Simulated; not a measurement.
# Sn2GeBrF3: a trial structure relaxed

The task: take a trial cell of Sn2GeBrF3 to zero force and stress.

Program: an electronic-structure code. Level of theory: DFT PBE+D3(BJ), scalar-relativistic, plane waves, PAW. These are calculated values, not measurements.

### Step 1. The structure to begin with

Symmetry: P3m1, No. 156, trigonal system. The conventional cell has a = 3.257 Å, b = 3.257 Å, c = 12.884 Å, α = 90.00°, β = 90.00°, γ = 120.00°. Sn (site symmetry 3m) is surrounded by 1 F at 2.00 Å and 1 Br at 2.65 Å. Around Sn (site symmetry 3m) lie 4 F at 2.11 Å. Ge (site symmetry 3m) has 4 F at 1.90 to 1.97 Å in its first shell of neighbours. Br (site symmetry 3m) has 1 Sn at 2.65 Å in its first shell of neighbours. Around F (site symmetry 3m) lie 3 Ge at 1.97 Å. F (site symmetry 3m) has 2 Sn at 2.00 to 2.11 Å in its first shell of neighbours. F (site symmetry 3m) is surrounded by 1 Ge at 1.90 Å and 3 Sn at 2.11 Å.

Structure file:

```
CELL_PARAMETERS angstrom
3.25668 0.00000 0.00000
-1.62834 2.82036 0.00000
0.00000 0.00000 12.88379
ATOMIC_POSITIONS crystal
Sn 0.33333 0.66667 0.41398
Sn 0.33333 0.66667 0.73271
Ge 0.66667 0.33333 0.95382
Br 0.33333 0.66667 0.20842
F 0.00000 0.00000 0.00000
F 0.33333 0.66667 0.56913
F 0.66667 0.33333 0.80660
```

A structure generator made this guess: close-packed anion layers stacked ABBC|A, with sites between them filled layer by layer (P3m1, No. 156). The dimensions are guesses.

### Step 2. Probe: one point on a coarse mesh

input.yaml

```yaml
crystal:
  lattice:
    - [3.25667575, 0.0, 0.0]
    - [-1.62833787, 2.82036393, 0.0]
    - [0.0, 0.0, 12.88378607]
  atoms:
    - { symbol: Sn, position: [0.33333333, 0.66666667, 0.4139839] }
    - { symbol: Sn, position: [0.33333333, 0.66666667, 0.73270769] }
    - { symbol: Ge, position: [0.66666667, 0.33333333, 0.95381688] }
    - { symbol: Br, position: [0.33333333, 0.66666667, 0.20841549] }
    - { symbol: F, position: [0.0, 0.0, 0.0] }
    - { symbol: F, position: [0.33333333, 0.66666667, 0.56912987] }
    - { symbol: F, position: [0.66666667, 0.33333333, 0.80659684] }
basis:
  ecutwfc: 420
kpoints:
  mp_grid: { grid: [6, 6, 2] }
hamiltonian:
  xc: pbe
  dispersion: d3bj
scf:
  occupations: { method: gaussian, width: 0.1 }
  lower_state_search: "off"
output:
  forces: true
  stress: true
  eigenvalues: true
```

The run is started by

```
> dft run input.yaml --threads 1 --pin off --max-ram 2560MiB --backend cpu --events-out ev --progress --plain --runs-dir out
```

Output, cut to the lines that bear on the results:

```text
[...]
SCF converged after 12 iterations
Free energy (F): -21547.117010 eV
[...]
E sigma→0 (E₀):  -21547.105156 eV
Entropy (-TS):   -0.023707 eV (-3.387 meV/atom)
Fermi energy:    9.806322 eV
[...]
--- Forces (eV/Å), atoms counted from 1 ---
  atom   1  Sn    -0.00000000    -0.00000000    -2.06901369
  atom   2  Sn    -0.00000000    -0.00000000    -4.68998468
  atom   3  Ge     0.00000000    -0.00000000     2.35238040
  atom   4  Br    -0.00000000     0.00000000    -1.04288917
  atom   5  F      0.00000000     0.00000000     2.32249493
  atom   6  F      0.00000000     0.00000000     1.61586943
  atom   7  F      0.00000000     0.00000000     1.51121759
[...]
--- Stress (GPa, compression-positive) ---
       28.940309       0.000000       0.000000
        0.000000      28.940309       0.000000
        0.000000       0.000000      38.039930
  P = ⅓ Tr σ = 31.9735 GPa (319.735 kbar)
--- Band table (eV; the first three rows and the last of 14) ---
[...]
```

Wall time 16 s (1 thread of Intel Xeon at 2.50GHz (Skylake/Cascade Lake), shared host); peak memory 0.4 GiB.

Read-out: pressure 32.0 GPa, largest force 4.69 eV/Å, gap on this mesh none (metal). A guess like this is first relaxed loosely on the coarse mesh.

### Step 3. Rough relaxation on the coarse mesh

Edit input.yaml of step 2 so:

```diff
@@ -27 +27,6 @@
   eigenvalues: true
+relax:
+  adjacent_minimum: "off"
+  f_tol: 0.04
+  max_steps: 70
+  cell: { stress_tol: 0.4 }
```

The run is started by

```
> dft run input.yaml --threads 1 --pin off --max-ram 2560MiB --backend cpu --events-out ev --progress --plain --runs-dir out
```

Output:

```text
Warning: RAYON_NUM_THREADS=1 ignored (pool sized by the plan → 1); use --threads N
Engine: dft, x86_64-unknown-linux-gnu
Pseudopotentials: kind: paw
Pseudopotential: Sn, paw, valence charge 14, recommended cutoff 420 eV (normal), Sn.paw
Pseudopotential: Ge, paw, valence charge 14, recommended cutoff 420 eV (normal), Ge.paw
Pseudopotential: Br, paw, valence charge 7, recommended cutoff 420 eV (normal), Br.paw
Pseudopotential: F, paw, valence charge 7, recommended cutoff 420 eV (normal), F.paw
Functional definition: PBE
  parameter kappa = 0.804
  parameter beta = 0.06672455060314922
  exchange = pbe_x(kappa = kappa, mu = beta*pi^2/3)
  correlation = pbe_c(beta = beta)
Crystal: 7 atoms, lattice volume = 118.338 Å³
Basis set: ecut = 420 eV, 2371 PW (Γ), exchange–correlation on 48×48×180 points (8 copies of the dense FFT grid, shifted against one another)
Bands: 42, of which v1, the nominal top of the filled ones, is band 35 counted from 1 (34 counted from 0)
Symmetry: 6 space group operations
Space group: P3m1 (ITA 156), of the structure as read, at distance tolerance 4.9e-5 Å
k-points: 14 of 72 (time reversal used)
Non-local potential: Sn, projectors of the file, l = 0: 2, l = 1: 2, l = 2: 2, l = 3: 2
Non-local potential: Ge, projectors of the file, l = 0: 2, l = 1: 2, l = 2: 3, l = 3: 1
Non-local potential: Br, projectors of the file, l = 0: 2, l = 1: 2, l = 2: 2
Non-local potential: F, projectors of the file, l = 0: 2, l = 1: 2, l = 2: 1
PAW form: soft (Blöchl's): semilocal exchange-correlation on the pseudo side does not see the compensation charge
PAW one-centre angular grid: Sn, 590 points (default); XC on 64 Gauss nodes
PAW one-centre angular grid: Ge, 590 points (default); XC on 64 Gauss nodes
PAW one-centre angular grid: Br, 110 points (default); XC on 64 Gauss nodes
PAW one-centre angular grid: F, 110 points (default); XC on 64 Gauss nodes
Initial density: superposition of atomic densities (neutral atoms: chi_scale 0, normalization atom), corrected by the library's trained network
Initial wavefunctions: pseudopotential atomic-orbital guess
Functional: x = pbe(κ = 0.804, μ = 0.2195149727645171), c = pbe(β = 0.06672455060314922)
SCF iter   1: F=—  HF=-21547.480921 eV  |F-HF|=—  |Δ(HF+E_count)|=         —  Δρ=1.59e-2  dr2=6.17e0  ethr=1.77e-3  ⟨swp⟩=7.4  Hψ=2498  notcnv=0  defer=1
preconditioner: auto → LDOS  [metal: Δε(μ)=0.059 eV  Ē_g=18.962 eV  σ=0.100 eV  W_gap=0.31  n_scr=40 (ndim 8)  ℏωp=28.6 eV  f_vac=0.025  D(μ)=4.75/eV (n_scr^D=52)  β→1.0]
SCF iter   2: F=—  HF=-21547.220022 eV  |F-HF|=—  |Δ(HF+E_count)|=   2.61e-1  Δρ=1.16e-2  dr2=8.75e-1  ethr=1.77e-3  ⟨swp⟩=2.7  Hψ=1156  notcnv=0  defer=25
SCF iter   3: F=—  HF=-21547.158135 eV  |F-HF|=—  |Δ(HF+E_count)|=   6.19e-2  Δρ=5.82e-3  dr2=3.10e-1  ethr=1.25e-3  ⟨swp⟩=2.2  Hψ=1018  notcnv=0  defer=25
SCF iter   4: F=—  HF=-21547.126429 eV  |F-HF|=—  |Δ(HF+E_count)|=   3.17e-2  Δρ=4.41e-3  dr2=1.33e-1  ethr=4.42e-4  ⟨swp⟩=2.4  Hψ=1117  notcnv=0  defer=23
SCF iter   5: F=—  HF=-21547.127426 eV  |F-HF|=—  |Δ(HF+E_count)|=   9.97e-4  Δρ=4.27e-3  dr2=1.80e-1  ethr=1.91e-4  ⟨swp⟩=1.9  Hψ=695  notcnv=0  defer=25
SCF iter   6: F=—  HF=-21547.117768 eV  |F-HF|=—  |Δ(HF+E_count)|=   9.66e-3  Δρ=1.53e-3  dr2=3.15e-2  ethr=1.91e-4  ⟨swp⟩=1.2  Hψ=653  notcnv=0  defer=25
SCF iter   7: F=—  HF=-21547.117178 eV  |F-HF|=—  |Δ(HF+E_count)|=   5.91e-4  Δρ=6.93e-4  dr2=5.94e-3  ethr=4.50e-5  ⟨swp⟩=1.3  Hψ=579  notcnv=0  defer=25
SCF iter   8: F=—  HF=-21547.116920 eV  |F-HF|=—  |Δ(HF+E_count)|=   2.58e-4  Δρ=2.14e-4  dr2=6.24e-4  ethr=8.48e-6  ⟨swp⟩=2.0  Hψ=698  notcnv=0  defer=25
SCF iter   9: F=—  HF=-21547.116896 eV  |F-HF|=—  |Δ(HF+E_count)|=   2.34e-5  Δρ=1.01e-4  dr2=1.57e-4  ethr=8.91e-7  ⟨swp⟩=1.4  Hψ=581  notcnv=0  defer=25
SCF iter  10: F=—  HF=-21547.116890 eV  |F-HF|=—  |Δ(HF+E_count)|=   6.68e-6  Δρ=2.87e-5  dr2=5.46e-6  ethr=2.25e-7  ⟨swp⟩=1.4  Hψ=597  notcnv=0  defer=25
SCF iter  11: F=—  HF=-21547.117010 eV  |F-HF|=—  |Δ(HF+E_count)|=   1.20e-4  Δρ=1.20e-5  dr2=3.84e-7  ethr=7.80e-9  ⟨swp⟩=2.1  Hψ=989  notcnv=0  defer=23
SCF iter  12: F=-21547.117010 eV  HF=-21547.117010 eV  |F-HF|=6.55e-9  |Δ(HF+E_count)|=   6.68e-9  Δρ=3.78e-6  dr2=2.11e-8  ethr=1.43e-10  ⟨swp⟩=11.1  Hψ=2572  notcnv=0
SCF 1 converged in 12 iterations: F = -21547.117010 eV  dr2 = 2.11e-8
relax step   1: F+E_penalty+E_count = -21547.11700965 eV  Δ(F+E_penalty+E_count) = +0.000e0 eV  max|allowed force component| = 4.690e0 eV/Å  Δτ_max = 0.0000 Å  P = +31.974 GPa  Ω = 118.338 Å³  (12 SCF iters, dr2 threshold 1.00e-7 eV, accepted)
[... from here on, the SCF cycles and remarks between the steps are left out ...]
relax step   2: F+E_penalty+E_count = -21550.37562082 eV  Δ(F+E_penalty+E_count) = -3.259e0 eV  max|allowed force component| = 2.977e0 eV/Å  Δτ_max = 0.1171 Å  P = +11.821 GPa  Ω = 135.791 Å³  energy of the carried Pulay correction = -3.418e-2 eV  (11 SCF iters, dr2 threshold 7.00e-7 eV, accepted)
relax step   3: F+E_penalty+E_count = -21551.80973841 eV  Δ(F+E_penalty+E_count) = -1.434e0 eV  max|allowed force component| = 1.278e0 eV/Å  Δτ_max = 0.1991 Å  P = +2.642 GPa  Ω = 145.251 Å³  energy of the carried Pulay correction = -5.083e-2 eV  (12 SCF iters, dr2 threshold 7.00e-7 eV, accepted)
relax step   4: F+E_penalty+E_count = -21552.13852164 eV  Δ(F+E_penalty+E_count) = -3.288e-1 eV  max|allowed force component| = 1.125e0 eV/Å  Δτ_max = 0.1865 Å  P = +1.001 GPa  Ω = 146.327 Å³  energy of the carried Pulay correction = -5.265e-2 eV  (11 SCF iters, dr2 threshold 7.00e-7 eV, accepted)
relax step   5: F+E_penalty+E_count = -21552.44517887 eV  Δ(F+E_penalty+E_count) = -3.067e-1 eV  max|allowed force component| = 9.407e-1 eV/Å  Δτ_max = 0.2000 Å  P = -0.116 GPa  Ω = 151.769 Å³  energy of the carried Pulay correction = -6.163e-2 eV  (11 SCF iters, dr2 threshold 7.00e-7 eV, accepted)
relax step   6: F+E_penalty+E_count = -21552.76008790 eV  Δ(F+E_penalty+E_count) = -3.149e-1 eV  max|allowed force component| = 1.066e0 eV/Å  Δτ_max = 0.1919 Å  P = -0.901 GPa  Ω = 158.440 Å³  energy of the carried Pulay correction = -7.217e-2 eV  (11 SCF iters, dr2 threshold 7.00e-7 eV, accepted)
relax step   7: F+E_penalty+E_count = -21552.86390107 eV  Δ(F+E_penalty+E_count) = -1.038e-1 eV  max|allowed force component| = 1.412e0 eV/Å  Δτ_max = 0.1948 Å  P = -2.913 GPa  Ω = 162.832 Å³  energy of the carried Pulay correction = -7.884e-2 eV  (8 SCF iters, dr2 threshold 7.00e-7 eV, accepted)
relax step   8: F+E_penalty+E_count = -21553.02792100 eV  Δ(F+E_penalty+E_count) = -1.640e-1 eV  max|allowed force component| = 1.175e0 eV/Å  Δτ_max = 0.0707 Å  P = -1.356 GPa  Ω = 159.241 Å³  energy of the carried Pulay correction = -7.340e-2 eV  (10 SCF iters, dr2 threshold 7.00e-7 eV, accepted)
relax step   9: F+E_penalty+E_count = -21553.24159297 eV  Δ(F+E_penalty+E_count) = -2.137e-1 eV  max|allowed force component| = 6.250e-1 eV/Å  Δτ_max = 0.1988 Å  P = +0.946 GPa  Ω = 150.967 Å³  energy of the carried Pulay correction = -6.033e-2 eV  (9 SCF iters, dr2 threshold 7.00e-7 eV, accepted)
relax step  10: F+E_penalty+E_count = -21553.29614043 eV  Δ(F+E_penalty+E_count) = -5.455e-2 eV  max|allowed force component| = 4.340e-1 eV/Å  Δτ_max = 0.1401 Å  P = -0.874 GPa  Ω = 151.320 Å³  energy of the carried Pulay correction = -6.090e-2 eV  (11 SCF iters, dr2 threshold 7.00e-7 eV, accepted)
relax step  11: F+E_penalty+E_count = -21553.31797675 eV  Δ(F+E_penalty+E_count) = -2.184e-2 eV  max|allowed force component| = 4.225e-1 eV/Å  Δτ_max = 0.0591 Å  P = +1.090 GPa  Ω = 148.390 Å³  energy of the carried Pulay correction = -5.610e-2 eV  (8 SCF iters, dr2 threshold 7.00e-7 eV, accepted)
relax step  12: F+E_penalty+E_count = -21553.33139005 eV  Δ(F+E_penalty+E_count) = -1.341e-2 eV  max|allowed force component| = 3.574e-1 eV/Å  Δτ_max = 0.0501 Å  P = +0.759 GPa  Ω = 148.655 Å³  energy of the carried Pulay correction = -5.653e-2 eV  (8 SCF iters, dr2 threshold 7.00e-7 eV, accepted)
relax step  13: F+E_penalty+E_count = -21553.33837236 eV  Δ(F+E_penalty+E_count) = -6.982e-3 eV  max|allowed force component| = 3.425e-1 eV/Å  Δτ_max = 0.0459 Å  P = -0.572 GPa  Ω = 149.452 Å³  energy of the carried Pulay correction = -5.785e-2 eV  (6 SCF iters, dr2 threshold 7.00e-7 eV, accepted)
relax step  14: F+E_penalty+E_count = -21553.35285841 eV  Δ(F+E_penalty+E_count) = -1.449e-2 eV  max|allowed force component| = 2.054e-1 eV/Å  Δτ_max = 0.0270 Å  P = -0.038 GPa  Ω = 148.261 Å³  energy of the carried Pulay correction = -5.588e-2 eV  (7 SCF iters, dr2 threshold 7.00e-7 eV, accepted)
relax step  15: F+E_penalty+E_count = -21553.35647708 eV  Δ(F+E_penalty+E_count) = -3.619e-3 eV  max|allowed force component| = 9.612e-2 eV/Å  Δτ_max = 0.0206 Å  P = +0.149 GPa  Ω = 147.849 Å³  energy of the carried Pulay correction = -5.520e-2 eV  (6 SCF iters, dr2 threshold 7.00e-7 eV, accepted)
relax step  16: F+E_penalty+E_count = -21553.35683861 eV  Δ(F+E_penalty+E_count) = -3.615e-4 eV  max|allowed force component| = 2.173e-2 eV/Å  Δτ_max = 0.0073 Å  P = -0.106 GPa  Ω = 148.087 Å³  energy of the carried Pulay correction = -5.559e-2 eV  (6 SCF iters, dr2 threshold 5.77e-7 eV, accepted)
relax step  17: F+E_penalty+E_count = -21553.60316919 eV  Δ(F+E_penalty+E_count) = -2.463e-1 eV  max|allowed force component| = 2.642e-2 eV/Å  Δτ_max = 0.0000 Å  P = +2.292 GPa  Ω = 148.087 Å³  stress off target by 2.70e0 GPa  SCF on the basis re-selected at this cell (its energy is not comparable with the rows above)  (8 SCF iters)
relax step  18: F+E_penalty+E_count = -21553.64155643 eV  Δ(F+E_penalty+E_count) = -3.839e-2 eV  max|allowed force component| = 1.217e-1 eV/Å  Δτ_max = 0.0303 Å  P = +0.388 GPa  Ω = 154.062 Å³  energy of the carried Pulay correction = -1.216e-2 eV  (8 SCF iters, dr2 threshold 7.00e-7 eV, accepted)
relax step  19: F+E_penalty+E_count = -21553.64690353 eV  Δ(F+E_penalty+E_count) = -5.347e-3 eV  max|allowed force component| = 5.876e-2 eV/Å  Δτ_max = 0.0344 Å  P = +0.341 GPa  Ω = 155.468 Å³  energy of the carried Pulay correction = -1.564e-2 eV  (7 SCF iters, dr2 threshold 7.00e-7 eV, accepted)
relax step  20: F+E_penalty+E_count = -21553.64577728 eV  Δ(F+E_penalty+E_count) = +1.126e-3 eV  max|allowed force component| = 2.738e-2 eV/Å  Δτ_max = 0.0339 Å  P = +0.206 GPa  Ω = 158.012 Å³  energy of the carried Pulay correction = -2.264e-2 eV  (8 SCF iters, dr2 threshold 2.16e-7 eV, accepted)
relax step  21: F+E_penalty+E_count = -21553.67092141 eV  Δ(F+E_penalty+E_count) = -2.514e-2 eV  max|allowed force component| = 2.728e-2 eV/Å  Δτ_max = 0.0000 Å  P = +0.273 GPa  Ω = 158.012 Å³  stress off target by 2.89e-1 GPa  SCF on the basis re-selected at this cell (its energy is not comparable with the rows above)  (7 SCF iters)
basis re-selected at this cell: Δ(F+E_penalty+E_count) = -2.514e-2 eV, ΔP = +0.067 GPa vs the last step (what re-selecting the basis moved, of the pressure what is left beyond the Pulay correction that the steps carried, after the strain that the cell walked since its last selection, with what the two solves' SCF thresholds leave and, on support functions, any second-order correction that the steps lacked; it is no measure of the basis error at this ecutwfc). The dense FFT grid was sized anew with the basis: this SCF ran on 25×25×96 points, the steps before it on 24×24×90, so part of this shift can come from that change (see relax.cell in the input reference). This SCF's stress stands 2.89e-1 GPa from its target on what of the cell is left free (relax.cell.stress_tol is 4.00e-1 GPa) and its largest allowed force component is 2.73e-2 eV/Å (relax.f_tol is 4.00e-2 eV/Å): within both
SCF converged after 7 iterations
Free energy (F): -21553.670921 eV
Harris-Foulkes:  -21553.670921 eV  (|F-HF|=6.48e-10)
Internal energy: -21553.668831 eV  (E = F + TS)
E sigma→0 (E₀):  -21553.669876 eV
Entropy (-TS):   -0.002091 eV (-0.299 meV/atom)
Fermi energy:    5.465440 eV
--- Per-component energies (eV) ---
  E_band       = -605.658559
  E_kinetic    = 1228.472547
  E_local      = -8144.523723  (includes V_loc(G=0)·N_el)
  E_nonlocal   = 637.682302
  E_hartree    = 3773.619502
  E_xc         = -1342.273367
  E_vxc        = -662.871116  (∫ρ·V_xc dr)
  E_paw        = -13128.418784  (= ΣΔE_a)
  E_vpaw       = -1211.664156  (= ΣTr[D̂ρ^β])
  E_aug_tail   = 0.006425  (compensation charges beyond the density's cutoff)
  E_ewald      = -4576.900313
  E_disp       = -1.333420  (pairwise vdW)
  E_smearing   = -0.002091  (= −TS)
  E_closure    = -0.000000  (closes the sum)
  Σ components = -21553.670921   (vs F -21553.670921, Δ=0.00e0)
--- Forces (eV/Å), atoms counted from 1 ---
  atom   1  Sn     0.00000000     0.00000000    -0.02728251
  atom   2  Sn    -0.00000000    -0.00000000     0.02465005
  atom   3  Ge    -0.00000000    -0.00000000     0.00273891
  atom   4  Br    -0.00000000    -0.00000000     0.00986095
  atom   5  F      0.00000000     0.00000000    -0.00441410
  atom   6  F      0.00000000    -0.00000000    -0.00711416
  atom   7  F     -0.00000000    -0.00000000     0.00155656
  max |Σ_I F_I| component: 4.31e-6 eV/Å
--- Stress (GPa, compression-positive) ---
        0.288886       0.000000       0.000000
        0.000000       0.288886       0.000000
        0.000000       0.000000       0.240043
  P = ⅓ Tr σ = 0.2726 GPa (2.726 kbar)
--- Band table (eV; the first three rows and the last of 14) ---
  k-point 0: bands = ["-19.4957", "-19.3356", "-19.3356", "-19.2308", "-19.2308", "-18.8054", "-18.1094", "-17.2872", "-16.1180", "-16.1180", "-16.0954", "-16.0954", "-16.0179", "-15.8674", "-15.8674", "-15.8574", "-15.8574", "-15.7877", "-9.2229", "-3.2438", "-2.7753", "-1.6155", "-0.6524", "-0.5961", "-0.5961", "0.5635", "1.2801", "1.2801", "1.5119", "1.5119", "2.2413", "3.4576", "4.7169", "4.7169", "7.3269", "8.3854", "10.0461", "10.0461", "10.4542", "10.9691", "10.9691", "11.1900"]
[... 3 lines left out ...]
--- Relaxed structure (19 steps of the walk, 19 accepted, 2 SCFs on fresh bases) ---
  F+E_penalty+E_count = -21553.67092141 eV   max|allowed force component| = 2.728e-2 eV/Å   (the final SCF, on the basis selected at the relaxed cell)
  cell:  # Å, volume = 158.0117 Å³
    - [3.678626906018082, -3.2607731263294214e-9, 9.592417296491686e-17]
    - [-1.839313450185128, 3.185784353286996, -5.3817835082940435e-17]
    - [3.7948712691115005e-16, -2.674981493556961e-17, 13.483017831554173]
  atoms:
    - { symbol: Sn, position: [0.33333333333333326, 0.6666666666666666, 0.3797536221735407] }
    - { symbol: Sn, position: [0.3333333333333333, 0.6666666666666666, 0.7120907865853153] }
    - { symbol: Ge, position: [0.6666666666666667, 0.3333333333333333, 1.0100014554033554] }
    - { symbol: Br, position: [0.3333333333333333, 0.6666666666666666, 0.17918849040343818] }
    - { symbol: F, position: [-4.332643755519412e-18, -7.55253744299645e-18, -0.02036286488651381] }
    - { symbol: F, position: [0.3333333333333333, 0.6666666666666666, 0.5563189374026761] }
    - { symbol: F, position: [0.6666666666666666, 0.3333333333333333, 0.867660242918188] }
```

Run time: 5.7 min. Hardware: 1 thread of Intel Xeon at 2.50GHz (Skylake/Cascade Lake), shared host; peak memory 0.46 GiB.

Relaxation path:

```csv
step,energy from step 1 (eV/cell),largest force component (eV/Å),pressure (GPa),volume (Å³)
1,0.0000,4.6900,31.97,118.34
2,-3.2586,2.9766,11.82,135.79
3,-4.6927,1.2777,2.64,145.25
4,-5.0215,1.1248,1.00,146.33
5,-5.3282,0.9407,-0.12,151.77
6,-5.6431,1.0664,-0.90,158.44
7,-5.7469,1.4118,-2.91,162.83
8,-5.9109,1.1752,-1.36,159.24
9,-6.1246,0.6250,0.95,150.97
10,-6.1791,0.4340,-0.87,151.32
11,-6.2010,0.4225,1.09,148.39
12,-6.2144,0.3574,0.76,148.65
13,-6.2214,0.3425,-0.57,149.45
14,-6.2358,0.2054,-0.04,148.26
15,-6.2395,0.0961,0.15,147.85
16,-6.2398,0.0217,-0.11,148.09
17,-6.4862,0.0264,2.29,148.09
18,-6.5245,0.1217,0.39,154.06
19,-6.5299,0.0588,0.34,155.47
20,-6.5288,0.0274,0.21,158.01
21,-6.5539,0.0273,0.27,158.01
```

Step 1 is the start. Steps 17, 21 each repeat the geometry before them on a plane-wave basis chosen anew, so the energy can jump there without any move.

|  | before | after | change |
| --- | --- | --- | --- |
| a (Å) | 3.257 | 3.679 | +13.0 % |
| b (Å) | 3.257 | 3.679 | +13.0 % |
| c (Å) | 12.884 | 13.483 | +4.7 % |
| volume (Å³/atom) | 16.91 | 22.57 | +33.5 % |
| shortest distance (Å) | 1.897 | 1.919 | +1.2 % |
| space group (0.01 Å) | P3m1 | P3m1 | same |

The run keeps the 6 symmetry operations of the start, so it could not have lowered the symmetry.

(Part 1 of 2 ends here.)
